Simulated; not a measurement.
# ErH4: from a guess to a relaxed structure, part 2 of 2

Where does this trial cell of ErH4 go when cell and atoms are let free?

DFT PBE, scalar-relativistic, plane waves, PAW; 4f electrons in the core of a trivalent norm-conserving potential. Earlier steps stand in the parts before.

## 4. Final relaxation

The end of the coarse run is made exact in the group found at a tolerance of 0.06 Å and reduced to its primitive cell.

File input.yaml:

```yaml
crystal:
  lattice:
    - [-1.7694257241, 1.7694257241, 2.8765265275]
    - [1.7694257241, -1.7694257241, 2.8765265275]
    - [1.7694257241, 1.7694257241, -2.8765265275]
  atoms:
    - { symbol: Er, position: [0.0, 0.0, 0.0] }
    - { symbol: H, position: [0.75, 0.25, 0.5] }
    - { symbol: H, position: [0.25, 0.75, 0.5] }
    - { symbol: H, position: [0.4166060768, 0.4166060768, 0.0] }
    - { symbol: H, position: [0.5833939232, 0.5833939232, 0.0] }
basis:
  ecutwfc: 770
kpoints:
  mp_grid: { grid: [14, 14, 14] }
hamiltonian:
  xc: pbe
  pseudopotentials:
    kind: paw
    paw: { Er: "pseudopotentials/pbe/nc/lanthanide_3plus/Er.nc.paw" }
scf:
  occupations: { method: gaussian, width: 0.1 }
output:
  forces: true
  stress: true
  eigenvalues: true
  write_density: true
  write_potential: true
  elf: true
  volumetric_format: npy
relax:
  adjacent_minimum: "off"
  f_tol: 0.01
  max_steps: 80
  cell: { stress_tol: 0.05 }
```

Run with:

```sh
> dft run input.yaml --threads 1 --pin off --max-ram 2560MiB --backend cpu --events-out ev --progress --plain --runs-dir out
```

What it wrote:

```text
Warning: RAYON_NUM_THREADS=1 ignored (pool sized by the plan → 1); use --threads N
Er: read from a norm-conserving record beside PAW files; such a site has no one-centre terms, and under a hybrid no exact exchange with its core (scaled_semilocal), whatever hamiltonian.pseudopotentials.frozen_core_exchange says
Engine: dft, aarch64-unknown-linux-gnu
Pseudopotentials: kind: paw
Pseudopotential: Er, nc, valence charge 11, recommended cutoff 761.918815 eV (normal), <dir>
Pseudopotential: H, paw, valence charge 1, recommended cutoff 420 eV (normal), H.paw
Functional definition: PBE
  parameter kappa = 0.804
  parameter beta = 0.06672455060314922
  exchange = pbe_x(kappa = kappa, mu = beta*pi^2/3)
  correlation = pbe_c(beta = beta)
Crystal: 5 atoms, lattice volume = 36.024 Å³
Basis set: ecut = 770 eV, 1753 PW (Γ), exchange–correlation on 72×72×72 points (8 copies of the dense FFT grid, shifted against one another)
Bands: 13, of which v1, the nominal top of the filled ones, is band 8 counted from 1 (7 counted from 0)
Symmetry: 16 space group operations
Space group: I4/mmm (ITA 139), of the structure as read, at distance tolerance 3.3e-5 Å
k-points: 244 of 2744
Non-local potential: Er, projectors of the file, l = 0: 2, l = 1: 2, l = 2: 2, l = 3: 1
Non-local potential: H, projectors of the file, l = 0: 2, l = 1: 1
PAW form: soft (Blöchl's): semilocal exchange-correlation on the pseudo side does not see the compensation charge
PAW one-centre angular grid: H, 110 points (default); XC on 64 Gauss nodes
Initial density: superposition of atomic densities (chi_scale 0.1, normalization cell, long waves kept (reshape's long-wave potential 0.00 eV rms))
Initial wavefunctions: pseudopotential atomic-orbital guess
Functional: x = pbe(κ = 0.804, μ = 0.2195149727645171), c = pbe(β = 0.06672455060314922)
SCF iter   1: F=—  HF=-1292.918735 eV  |F-HF|=—  |Δ(HF+E_count)|=         —  Δρ=6.84e-2  dr2=1.55e0  ethr=3.10e-3  ⟨swp⟩=5.1  Hψ=15942  notcnv=0
preconditioner: auto → Kerker (q_TF=auto, 2.358 Å⁻¹)  [metal: Δε(μ)=0.017 eV  Ē_g=10.144 eV  σ=0.100 eV  W_gap=0.10  n_scr=10 (ndim 8)  ℏωp=16.4 eV  f_vac=0.000  D(μ)=0.65/eV (n_scr^D=0)]
SCF iter   2: F=—  HF=-1292.571215 eV  |F-HF|=—  |Δ(HF+E_count)|=   3.48e-1  Δρ=3.70e-2  dr2=4.87e-1  ethr=3.10e-3  ⟨swp⟩=2.1  Hψ=6183  notcnv=0  defer=257
SCF iter   3: F=—  HF=-1292.424719 eV  |F-HF|=—  |Δ(HF+E_count)|=   1.46e-1  Δρ=4.82e-3  dr2=2.83e-3  ethr=3.10e-3  ⟨swp⟩=2.6  Hψ=4850  notcnv=0  defer=257
SCF iter   4: F=—  HF=-1292.427660 eV  |F-HF|=—  |Δ(HF+E_count)|=   2.94e-3  Δρ=8.05e-4  dr2=2.06e-4  ethr=1.88e-5  ⟨swp⟩=2.6  Hψ=5608  notcnv=0  defer=252
SCF iter   5: F=—  HF=-1292.427639 eV  |F-HF|=—  |Δ(HF+E_count)|=   2.02e-5  Δρ=1.08e-4  dr2=2.75e-6  ethr=1.37e-6  ⟨swp⟩=2.2  Hψ=3792  notcnv=0  defer=252
SCF iter   6: F=—  HF=-1292.427641 eV  |F-HF|=—  |Δ(HF+E_count)|=   1.51e-6  Δρ=1.99e-5  dr2=1.24e-7  ethr=1.84e-8  ⟨swp⟩=2.2  Hψ=4840  notcnv=0  defer=250
SCF iter   7: F=-1292.427641 eV  HF=-1292.427641 eV  |F-HF|=6.38e-10  |Δ(HF+E_count)|=   1.69e-8  Δρ=3.44e-6  dr2=2.90e-9  ethr=6.67e-10  ⟨swp⟩=13.8  Hψ=21528  notcnv=0
SCF 1 converged in 7 iterations: F = -1292.427641 eV  dr2 = 2.90e-9
relax step   1: F+E_penalty+E_count = -1292.42764097 eV  Δ(F+E_penalty+E_count) = +0.000e0 eV  max|allowed force component| = 3.928e-2 eV/Å  Δτ_max = 0.0000 Å  P = +0.206 GPa  Ω = 36.024 Å³  (7 SCF iters, dr2 threshold 1.00e-7 eV, accepted)
Crystal: 5 atoms, lattice volume = 36.351 Å³
Basis set: ecut = 770 eV, 1785 PW (Γ), exchange–correlation on 72×72×72 points (8 copies of the dense FFT grid, shifted against one another)
Initial density: handed on by an earlier stage of this run
Initial wavefunctions: those handed on with the density
iter 1 solved again at ethr=1.23e-6 eV; its pass at ethr=3.10e-3 eV (dr2=1.84e-4 eV) is discarded
SCF iter   1: F=—  HF=-1292.428236 eV  |F-HF|=—  |Δ(HF+E_count)|=         —  Δρ=8.10e-4  dr2=2.20e-4  ethr=1.23e-6  ⟨swp⟩=2.7  Hψ=22206  notcnv=0
preconditioner: auto → Kerker (q_TF=auto, 2.354 Å⁻¹)  [metal: Δε(μ)=0.014 eV  Ē_g=9.470 eV  σ=0.100 eV  W_gap=0.08  n_scr=10 (ndim 8)  ℏωp=16.3 eV  f_vac=0.000  D(μ)=0.81/eV (n_scr^D=0)]
SCF iter   2: F=—  HF=-1292.428201 eV  |F-HF|=—  |Δ(HF+E_count)|=   3.46e-5  Δρ=4.74e-4  dr2=8.15e-5  ethr=1.23e-6  ⟨swp⟩=1.0  Hψ=3172  notcnv=0
SCF iter   3: F=—  HF=-1292.428181 eV  |F-HF|=—  |Δ(HF+E_count)|=   1.99e-5  Δρ=5.32e-5  dr2=1.06e-6  ethr=5.43e-7  ⟨swp⟩=2.0  Hψ=4347  notcnv=0
SCF iter   4: F=-1292.428181 eV  HF=-1292.428181 eV  |F-HF|=2.32e-9  |Δ(HF+E_count)|=   6.26e-8  Δρ=1.17e-5  dr2=3.14e-8  ethr=3.33e-9  ⟨swp⟩=10.0  Hψ=22019  notcnv=0
SCF 2 converged in 4 iterations: F = -1292.428181 eV  dr2 = 3.14e-8
relax step   2: F+E_penalty+E_count = -1292.42818138 eV  Δ(F+E_penalty+E_count) = -5.404e-4 eV  max|allowed force component| = 3.435e-2 eV/Å  Δτ_max = 0.0001 Å  P = -0.350 GPa  Ω = 36.351 Å³  energy of the carried Pulay correction = -1.969e-5 eV  (4 SCF iters, dr2 threshold 5.00e-7 eV, accepted)
Crystal: 5 atoms, lattice volume = 36.188 Å³
iter 1 solved again at ethr=4.20e-7 eV; its pass at ethr=3.10e-3 eV (dr2=6.30e-5 eV) is discarded
SCF iter   1: F=—  HF=-1292.428366 eV  |F-HF|=—  |Δ(HF+E_count)|=         —  Δρ=5.36e-4  dr2=6.32e-5  ethr=4.20e-7  ⟨swp⟩=2.0  Hψ=19913  notcnv=0
preconditioner: auto → Kerker (q_TF=auto, 2.356 Å⁻¹)  [metal: Δε(μ)=0.023 eV  Ē_g=9.515 eV  σ=0.100 eV  W_gap=0.13  n_scr=10 (ndim 8)  ℏωp=16.3 eV  f_vac=0.000  D(μ)=0.80/eV (n_scr^D=0)]
SCF iter   2: F=—  HF=-1292.428358 eV  |F-HF|=—  |Δ(HF+E_count)|=   8.10e-6  Δρ=2.97e-4  dr2=1.96e-5  ethr=4.20e-7  ⟨swp⟩=1.0  Hψ=3172  notcnv=0
SCF iter   3: F=-1292.428356 eV  HF=-1292.428355 eV  |F-HF|=1.02e-7  |Δ(HF+E_count)|=   2.69e-6  Δρ=3.06e-5  dr2=2.33e-7  ethr=3.33e-9  ⟨swp⟩=9.6  Hψ=21741  notcnv=0
SCF 3 converged in 3 iterations: F = -1292.428356 eV  dr2 = 2.33e-7
relax step   3: F+E_penalty+E_count = -1292.42835556 eV  Δ(F+E_penalty+E_count) = -1.742e-4 eV  max|allowed force component| = 1.219e-3 eV/Å  Δτ_max = 0.0014 Å  P = +0.124 GPa  Ω = 36.188 Å³  energy of the carried Pulay correction = -9.879e-6 eV  (3 SCF iters, dr2 threshold 5.00e-7 eV, accepted)
Crystal: 5 atoms, lattice volume = 36.220 Å³
iter 1 solved again at ethr=6.56e-8 eV; its pass at ethr=3.10e-3 eV (dr2=9.84e-6 eV) is discarded
SCF iter   1: F=—  HF=-1292.428398 eV  |F-HF|=—  |Δ(HF+E_count)|=         —  Δρ=1.92e-4  dr2=1.28e-5  ethr=6.56e-8  ⟨swp⟩=2.6  Hψ=20790  notcnv=0
preconditioner: auto → Kerker (q_TF=auto, 2.355 Å⁻¹)  [metal: Δε(μ)=0.028 eV  Ē_g=9.505 eV  σ=0.100 eV  W_gap=0.15  n_scr=10 (ndim 8)  ℏωp=16.3 eV  f_vac=0.000  D(μ)=0.80/eV (n_scr^D=0)]
SCF iter   2: F=—  HF=-1292.428395 eV  |F-HF|=—  |Δ(HF+E_count)|=   2.25e-6  Δρ=1.07e-4  dr2=4.30e-6  ethr=6.56e-8  ⟨swp⟩=1.0  Hψ=3174  notcnv=0
SCF iter   3: F=-1292.428394 eV  HF=-1292.428394 eV  |F-HF|=1.15e-8  |Δ(HF+E_count)|=   1.17e-6  Δρ=1.24e-5  dr2=6.44e-8  ethr=9.64e-10  ⟨swp⟩=8.0  Hψ=18658  notcnv=0
SCF 4 converged in 3 iterations: F = -1292.428394 eV  dr2 = 6.44e-8
relax step   4: F+E_penalty+E_count = -1292.42839414 eV  Δ(F+E_penalty+E_count) = -3.857e-5 eV  max|allowed force component| = 7.041e-3 eV/Å  Δτ_max = 0.0004 Å  P = +0.016 GPa  Ω = 36.220 Å³  energy of the carried Pulay correction = -1.184e-5 eV  (3 SCF iters, dr2 threshold 1.45e-7 eV, accepted)
Initial wavefunctions: pseudopotential atomic-orbital guess (no wavefunctions were taken with the density)
iter 1 solved again at ethr=1.24e-7 eV; its pass at ethr=3.10e-3 eV (dr2=1.86e-5 eV) is discarded
SCF iter   1: F=—  HF=-1292.428403 eV  |F-HF|=—  |Δ(HF+E_count)|=         —  Δρ=1.48e-5  dr2=6.51e-8  ethr=1.24e-7  ⟨swp⟩=3.1  Hψ=25826  notcnv=0
preconditioner: auto → Kerker (q_TF=auto, 2.355 Å⁻¹)  [metal: Δε(μ)=0.015 eV  Ē_g=9.500 eV  σ=0.100 eV  W_gap=0.09  n_scr=10 (ndim 8)  ℏωp=16.3 eV  f_vac=0.000  D(μ)=0.80/eV (n_scr^D=0)]
SCF iter   2: F=—  HF=-1292.428404 eV  |F-HF|=—  |Δ(HF+E_count)|=   8.49e-7  Δρ=9.33e-6  dr2=3.06e-8  ethr=4.34e-10  ⟨swp⟩=1.8  Hψ=3723  notcnv=0
SCF iter   3: F=—  HF=-1292.428404 eV  |F-HF|=—  |Δ(HF+E_count)|=   1.62e-8  Δρ=1.58e-6  dr2=2.64e-10  ethr=2.04e-10  ⟨swp⟩=2.7  Hψ=4489  notcnv=0
SCF iter   4: F=-1292.428404 eV  HF=-1292.428404 eV  |F-HF|=9.35e-11  |Δ(HF+E_count)|=   1.41e-9  Δρ=4.83e-7  dr2=3.29e-11  ethr=1.00e-12  ⟨swp⟩=7.2  Hψ=15538  notcnv=0
SCF 5 converged in 4 iterations: F = -1292.428404 eV  dr2 = 3.29e-11
relax step   5: F+E_penalty+E_count = -1292.42840402 eV  Δ(F+E_penalty+E_count) = -9.887e-6 eV  max|allowed force component| = 6.888e-3 eV/Å  Δτ_max = 0.0000 Å  P = +0.017 GPa  Ω = 36.220 Å³  stress off target by 2.79e-2 GPa  SCF on the basis re-selected at this cell (its energy is not comparable with the rows above)  (4 SCF iters)
basis re-selected at this cell: Δ(F+E_penalty+E_count) = -9.887e-6 eV, ΔP = +0.001 GPa vs the last step (what re-selecting the basis moved, of the pressure what is left beyond the Pulay correction that the steps carried, after the strain that the cell walked since its last selection, with what the two solves' SCF thresholds leave and, on support functions, any second-order correction that the steps lacked; it is no measure of the basis error at this ecutwfc). This SCF's stress stands 2.79e-2 GPa from its target on what of the cell is left free (relax.cell.stress_tol is 5.00e-2 GPa) and its largest allowed force component is 6.89e-3 eV/Å (relax.f_tol is 1.00e-2 eV/Å): within both
SCF converged after 4 iterations
Free energy (F): -1292.428404 eV
Harris-Foulkes:  -1292.428404 eV  (|F-HF|=9.35e-11)
Internal energy: -1292.424388 eV  (E = F + TS)
E sigma→0 (E₀):  -1292.426396 eV
Entropy (-TS):   -0.004016 eV (-0.803 meV/atom)
Fermi energy:    10.939820 eV
--- Per-component energies (eV) ---
  E_band       = -133.624635
  E_kinetic    = 360.729428
  E_local      = -554.802334  (includes V_loc(G=0)·N_el)
  E_nonlocal   = -0.432369
  E_hartree    = 160.213409
  E_xc         = -351.657125
  E_vxc        = -257.128529  (∫ρ·V_xc dr)
  E_paw        = -1.950197  (= ΣΔE_a)
  E_vpaw       = -2.417661  (= ΣTr[D̂ρ^β])
  E_aug_tail   = 0.000023  (compensation charges beyond the density's cutoff)
  E_ewald      = -904.525224
  E_smearing   = -0.004016  (= −TS)
  E_closure    = -0.000000  (closes the sum)
  Σ components = -1292.428404   (vs F -1292.428404, Δ=0.00e0)
--- Forces (eV/Å), atoms counted from 1 ---
  atom   1  Er    -0.00000000     0.00000000     0.00000000
  atom   2  H      0.00000000     0.00000000     0.00000000
  atom   3  H      0.00000000     0.00000000     0.00000000
  atom   4  H      0.00000000     0.00000000     0.00688815
  atom   5  H     -0.00000000    -0.00000000    -0.00688815
  max |Σ_I F_I| component: 8.67e-19 eV/Å
--- Stress (GPa, compression-positive) ---
        0.012041      -0.000000      -0.000000
       -0.000000       0.012041       0.000000
        0.000000      -0.000000       0.027898
  P = ⅓ Tr σ = 0.0173 GPa (0.173 kbar)
--- Band table (eV; the first three rows and the last of 244) ---
  k-point 0: bands = ["-40.7150", "-14.4341", "-14.4341", "-14.3397", "-1.2343", "8.3731", "9.0367", "10.6553", "11.5457", "11.5457", "13.0044", "13.2932", "14.3750"]
  k-point 1: bands = ["-40.7132", "-14.4606", "-14.4462", "-14.3448", "-1.0885", "8.2745", "8.4285", "10.7542", "11.2667", "12.3261", "12.8259", "13.8031", "14.1089"]
  k-point 2: bands = ["-40.7080", "-14.5317", "-14.4798", "-14.3590", "-0.6801", "7.4188", "7.8900", "10.8746", "11.0519", "12.4369", "13.8390", "14.0442", "14.8343"]
  k-point 243: bands = ["-40.6934", "-14.7415", "-14.5241", "-14.5241", "1.2246", "4.4789", "5.5538", "14.5731", "15.3407", "15.5352", "15.5352", "15.6409", "15.6409"]
--- Relaxed structure (4 steps of the walk, 4 accepted, 1 SCFs on fresh bases) ---
  F+E_penalty+E_count = -1292.42840402 eV   max|allowed force component| = 6.888e-3 eV/Å   (the final SCF, on the basis selected at the relaxed cell)
  cell:  # Å, volume = 36.2203 Å³
    - [-1.77830957531313, 1.77830957531313, 2.86337207325585]
    - [1.77830957531313, -1.77830957531313, 2.86337207325585]
    - [1.77830957531313, 1.77830957531313, -2.86337207325585]
  atoms:
    - { symbol: Er, position: [1.884568353742728e-21, 1.8845683537424792e-21, -8.401466959456744e-35] }
    - { symbol: H, position: [0.7499999999999999, 0.24999999999999994, 0.4999999999999999] }
    - { symbol: H, position: [0.24999999999999994, 0.7499999999999999, 0.4999999999999999] }
    - { symbol: H, position: [0.4169425837633908, 0.4169425837633908, -1.2423886923639032e-33] }
    - { symbol: H, position: [0.5830574162366091, 0.5830574162366091, -1.6389505351421984e-33] }
```

Run time: 70 s. Hardware: 1 thread of Arm Neoverse V2, shared host; peak memory 0.53 GiB.

Relaxation path:

| step | E - E(step 1) (eV/cell) | largest force component (eV/Å) | pressure (GPa) | volume (Å³) |
| --- | --- | --- | --- | --- |
| 1 | 0.0000 | 0.0393 | 0.21 | 36.02 |
| 2 | -0.0005 | 0.0343 | -0.35 | 36.35 |
| 3 | -0.0007 | 0.0012 | 0.12 | 36.19 |
| 4 | -0.0008 | 0.0070 | 0.02 | 36.22 |
| 5 | -0.0008 | 0.0069 | 0.02 | 36.22 |

Step 1 is the start. Step 5 repeats the geometry before it on a plane-wave basis chosen anew for that cell, so its energy need not be comparable with the rows above.

Lengths and angles in the start's conventional setting:

|  | before | after | change |
| --- | --- | --- | --- |
| a (Å) | 3.539 | 3.557 | +0.5 % |
| b (Å) | 3.539 | 3.557 | +0.5 % |
| c (Å) | 5.753 | 5.727 | -0.5 % |
| volume (Å³/atom) | 7.20 | 7.24 | +0.5 % |
| shortest distance (Å) | 0.960 | 0.951 | -0.9 % |
| space group (0.01 Å) | I4/mmm | I4/mmm | same |

Forces and stress were held to the start's 16 operations: a distortion of lower symmetry was not tested.

Axes a, b and c in the maps are those of this run's conventional cell (a, b, c = 3.557, 3.557, 5.727 Å).

Density in a lattice plane of the grid's cell (edges 3.56 and 5.73 Å, at 0.000 of the third edge), which holds Er and H.

Ten even steps from '0' (0.11 e/Å³) to '9' (3.13 e/Å³):
```
79841000001489
98520000000258
33100001000013
00000022200000
00000135310000
00000022200000
11000001000001
42100000000012
42100000000012
32100000000012
42100000000012
42100000000012
11000001000001
00000022200000
00000135310000
00000022200000
33100001000013
98520000000258
79841000001489
36951000001596
```
Columns run along the first of these edges and rows up along the second, over one cell in 14 and 20 even steps from the bottom left corner. Atoms in the plane (fractional): Er at (0.00, 0.00), H at (0.50, 0.75), H at (0.50, 0.25), H at (0.00, 0.42), H at (0.00, 0.58).

ELF in the same plane.

Values, 12 rows by 8 columns:
```
0.73 0.84 0.42 0.20 0.51 0.21 0.42 0.84
0.58 0.34 0.14 0.80 0.98 0.80 0.14 0.33
0.23 0.18 0.40 0.97 1.00 0.97 0.40 0.18
0.90 0.61 0.31 0.85 0.98 0.85 0.31 0.62
0.99 0.90 0.29 0.32 0.51 0.32 0.29 0.90
0.97 0.87 0.28 0.13 0.18 0.13 0.28 0.87
0.99 0.90 0.29 0.32 0.51 0.32 0.29 0.90
0.90 0.62 0.31 0.85 0.98 0.85 0.31 0.61
0.23 0.18 0.40 0.97 1.00 0.97 0.40 0.18
0.58 0.33 0.14 0.80 0.98 0.80 0.14 0.34
0.73 0.84 0.42 0.21 0.51 0.20 0.42 0.84
0.02 0.70 0.69 0.13 0.18 0.13 0.69 0.70
```
Columns run along the first of these edges and rows up along the second, over one cell in 8 and 12 even steps from the bottom left corner. Atoms in the plane (fractional): Er at (0.00, 0.00), H at (0.50, 0.75), H at (0.50, 0.25), H at (0.00, 0.42), H at (0.00, 0.58).

Both are smooth fields of the valence electrons: close to the nuclei they are not physical.

Maxima of ELF outside the ion cores: 1.00 at H.

## 5. What came out

This closing draws on all 2 parts. Changes of volume or cell count from the first structure of part 1.

```
                                                              quantity                                                                      value
                                symmetry at the end (tolerance 0.05 Å)                                               space group I4/mmm (No. 139)
                                                     conventional cell  a = 3.557 Å, b = 3.557 Å, c = 5.727 Å, α = 90.00°, β = 90.00°, γ = 90.00°
                                                                volume                                                               7.24 Å³/atom
energy over the elements (uncorrected; H, N, O, F and Cl as molecules)                                                              -0.11 eV/atom
                                                       gap on the mesh                                                               none (metal)
```

The space group I4/mmm (No. 139) is kept, and the volume per atom shrinks by 35.7 % from the first guess. A negative formation energy is needed for stability but isn't enough; other structures and compounds were not set against it here. No finished test with a distortion of lower symmetry is shown, so the end may be a saddle point. Spin-orbit coupling is left out for Er. The lanthanide's 4f electrons sit in the core of its potential, so it is trivalent by construction and shows no f bands or moments.

